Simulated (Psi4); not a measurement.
**CH2ClI (chloroiodomethane): M06-2X/def2-SVP (core potential, sweep point 8)**

What is the vertical ionisation energy of CH2ClI (chloroiodomethane) at M06-2X/def2-SVP (core potential, sweep point 8)? Input form: a Python script.

Program for the calculation: Psi4 1.11.

6 further runs of the same task are left out: 4 that didn't finish, 2 set aside as unsound or not needed.

## 1. The structure to begin with

CH2ClI has 5 atoms, charge 0, and is taken as a singlet. SMILES: `ClCI`. The shape is that of a PBE0-D4/def2-TZVP optimisation.

Bond lengths: Cl1–C2 1.754 Å, C2–I3 2.135 Å, C2–H4 1.085 Å, C2–H5 1.085 Å. Angles: Cl1–C2–I3 113.9°, Cl1–C2–H4 109.1°, Cl1–C2–H5 109.1°, I3–C2–H4 106.6°, I3–C2–H5 106.6°, H4–C2–H5 111.6°.

## 2. A single-point energy at M06-2X/def2-SVP (core potential, sweep point 8)

Input file calc.py:

```python
import psi4

psi4.set_memory(1600000000)
psi4.set_num_threads(1)
psi4.core.set_output_file('output.dat', False)

molecule = psi4.geometry("""
Cl    -2.80068750     0.36615333     1.64037676
C     -0.11457409     0.19301663    -0.29307762
I      2.93638873    -1.89048202     1.32823180
H      0.58727019     2.08822296    -0.63462672
H     -0.60835953    -0.75691090    -2.04090421
units bohr
symmetry c1
""")

psi4.set_options({
    'basis': 'def2-SVP',
    'puream': True,
    'scf_type': 'pk',
    'dft_radial_points': 99,
    'dft_spherical_points': 590,
})

e_tot, wfn = psi4.energy('m06-2x', return_wfn=True)
print(f'm06-2x energy: {e_tot:.10f} Eh')
```

Started as:

```sh
python calc.py
```

output.dat (excerpt; [...] marks lines left out):

```text
[...]
    !!!  WARNING: ECP capability is in beta. Please check occupations closely.  !!!
[...]
  Running in c1 symmetry.
[...]
  Nuclear repulsion =  160.591349074183597
[...]
  Multiplicity = 1
[...]
  Nalpha       = 25
  Nbeta        = 25
[...]
    Number of basis functions: 68
[...]
   @RKS iter   1:  -796.79354563985009   -2.98453e+00   6.64633e-03 DIIS/ADIIS
[...]
   @RKS iter   8:  -796.90914788599196   -2.05106e-08   6.85949e-07 DIIS
[...]
    Orbital Energies [Eh]
    ---------------------
    Doubly Occupied:
       1A   -102.643036     2A    -10.659129     3A     -9.813799
       4A     -7.541061     5A     -7.533810     6A     -7.533495
       7A     -7.107071     8A     -5.103842     9A     -5.089253
      10A     -5.088908    11A     -2.072186    12A     -2.067077
      13A     -2.066777    14A     -2.054737    15A     -2.054736
      16A     -0.975644    17A     -0.823892    18A     -0.722084
      19A     -0.558973    20A     -0.511385    21A     -0.467688
      22A     -0.376668    23A     -0.363934    24A     -0.321281
      25A     -0.320297
[...]
  @RKS Final Energy:  -796.90914788599196
   => Energetics <=
    Nuclear Repulsion Energy =            160.5913490741835972
    One-Electron Energy =               -1525.4008695758416252
    Two-Electron Energy =                 594.9511548411369404
    DFT Exchange-Correlation Energy =     -27.0507822254708863
    Empirical Dispersion Energy =           0.0000000000000000
    VV10 Nonlocal Energy =                  0.0000000000000000
    Total Energy =                       -796.9091478859919562
[...]
 Multipole Moments:
 ------------------------------------------------------------------------------------
     Multipole            Electronic (a.u.)      Nuclear  (a.u.)        Total (a.u.)
 ------------------------------------------------------------------------------------
 L = 1.  Multiply by 2.5417464519 to convert [e a0] to [Debye]
 Dipole X            :         52.6904347          -52.6038007            0.0866340
 Dipole Y            :        -24.7474925           24.9717911            0.2242986
 Dipole Z            :          5.2705736           -5.7980281           -0.5274545
 Magnitude           :                                                    0.5796753
[...]
```

Standard output:

```text
m06-2x energy: -796.9091478860 Eh
```

Run time: 15 s. Hardware: 1 thread of Intel Xeon at 2.70GHz, shared host; peak memory 0.82 GiB.

## 3. The doublet cation, same level

Input file run.py:

```python
import psi4

psi4.set_memory(1600000000)
psi4.set_num_threads(1)
psi4.set_output_file('run.log', False)

mol = psi4.geometry("""
1 2
Cl    -2.80068750     0.36615333     1.64037676
C     -0.11457409     0.19301663    -0.29307762
I      2.93638873    -1.89048202     1.32823180
H      0.58727019     2.08822296    -0.63462672
H     -0.60835953    -0.75691090    -2.04090421
units bohr
symmetry c1
""")

options = {'reference': 'uks', 'puream': True, 'scf_type': 'pk', 'dft_radial_points': 99, 'dft_spherical_points': 590, 'maxiter': 100}
psi4.set_options(options)

e = psi4.energy("m06-2x/def2-SVP", molecule=mol)
print(f'total energy {e:.8f} hartree = {e * 27.211386:.5f} eV')
```

Started as:

```sh
python run.py
```

run.log (excerpt; [...] marks lines left out):

```text
[...]
    !!!  WARNING: ECP capability is in beta. Please check occupations closely.  !!!
[...]
  Running in c1 symmetry.
[...]
  Nuclear repulsion =  160.591349074183597
[...]
  Multiplicity = 2
[...]
  Nalpha       = 25
  Nbeta        = 24
[...]
    Number of basis functions: 68
[...]
   @UKS iter   1:  -796.48809295162516   -2.67907e+00   4.65591e-03 DIIS/ADIIS
[...]
   @UKS iter  38:  -796.54535541729467   -6.56519e-09   5.45093e-07 DIIS
[...]
   @S^2 Observed:                7.563792640E-01
[...]
    Orbital Energies [Eh]
    ---------------------
    Alpha Occupied:
       1A   -102.836374     2A    -10.879269     3A    -10.006724
       4A     -7.734186     5A     -7.726268     6A     -7.725706
       7A     -7.419913     8A     -5.418922     9A     -5.408021
      10A     -5.394487    11A     -2.389649    12A     -2.387770
      13A     -2.376588    14A     -2.367395    15A     -2.365931
      16A     -1.183782    17A     -1.101322    18A     -0.956626
      19A     -0.777226    20A     -0.720858    21A     -0.699280
      22A     -0.637884    23A     -0.599982    24A     -0.560758
      25A     -0.560385
    Alpha Virtual:
[...]
  @UKS Final Energy:  -796.54535541729467
   => Energetics <=
    Nuclear Repulsion Energy =            160.5913490741835972
    One-Electron Energy =               -1512.8494355237812670
    Two-Electron Energy =                 582.6133790053896746
    DFT Exchange-Correlation Energy =     -26.9006479730867873
    Empirical Dispersion Energy =           0.0000000000000000
    VV10 Nonlocal Energy =                  0.0000000000000000
    Total Energy =                       -796.5453554172946724
[...]
 Multipole Moments:
 ------------------------------------------------------------------------------------
     Multipole            Electronic (a.u.)      Nuclear  (a.u.)        Total (a.u.)
 ------------------------------------------------------------------------------------
 L = 1.  Multiply by 2.5417464519 to convert [e a0] to [Debye]
 Dipole X            :         53.0482321          -52.6038007            0.4444314
 Dipole Y            :        -24.8320590           24.9717911            0.1397321
 Dipole Z            :          5.1375093           -5.7980281           -0.6605188
 Magnitude           :                                                    0.8082880
[...]
```

The script printed:

```text
total energy -796.54535542 hartree = -21675.10313 eV
```

Wall time 85 s (1 thread of Intel Xeon at 2.70GHz, shared host); peak memory 0.82 GiB.

## 4. Summary of results

Level: M06-2X/def2-SVP (core potential, sweep point 8).

```
                                          quantity          value
                      singlet CH2ClI: total energy  -796.90915 Eh
                     singlet CH2ClI: dipole moment         1.47 D
                       singlet CH2ClI: HOMO energy       -8.72 eV
                       singlet CH2ClI: LUMO energy       -0.33 eV
                     singlet CH2ClI: HOMO–LUMO gap        8.39 eV
                      doublet cation: total energy  -796.54536 Eh
doublet cation: HOMO energy (highest over α and β)      -15.15 eV
 doublet cation: LUMO energy (lowest over α and β)      -10.94 eV
                              doublet cation: ⟨S²⟩          0.756
vertical ionisation energy (to the doublet cation)       9.899 eV
```

What this shows: The vertical ionisation energy comes to 9.90 eV (955 kJ/mol). −ε(HOMO) before ionisation, 8.72 eV, is 1.18 eV below this ionisation energy.
